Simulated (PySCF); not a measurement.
# CH2ClNaO: the cost of one run

Programs: PySCF 2.14.0. All values are calculated, for the isolated system unless a continuum is named. Atoms count from 0, parts from 1.

## 1. Starting point

6 atoms, charge 0, multiplicity 1; geometry: GFN1-xTB. Parts: 1 = atoms 0–1, `[Na][Cl]`, charge 0; 2 = atoms 2–5, `C=O`, charge 0.

## 2. Optimising the geometry at PBE0-D3(BJ)/def2-SVPD

The job: settings as JSON, then the geometry in Å.

```
{"job": {"xc": "PBE0", "basis": "def2-SVPD", "d3": "d3bj", "grid": 2, "kind": "geom", "shake": 0.01}, "charge": 0, "multiplicity": 1, "parts": [{"atoms": "0-1", "charge": 0, "multiplicity": 1}, {"atoms": "2-5", "charge": 0, "multiplicity": 1}]}
Na    -0.150692     0.643653    -1.218012
Cl     0.474614    -1.241646    -0.049232
C      1.015472    -0.975491    -3.230677
O      0.584997     0.124221    -3.136653
H      1.672307    -1.414689    -2.447536
H      0.863595    -1.613150    -4.107930
```

Run with:

```console
OMP_NUM_THREADS=1 python cluster_run.py task.json out
```

This one command runs all jobs of the session in turn.

Q: Estimate the wall time and peak memory of this first job on 1 thread of Arm Neoverse V1, shared host.

About 40 s, with a peak of 0.48 GiB.
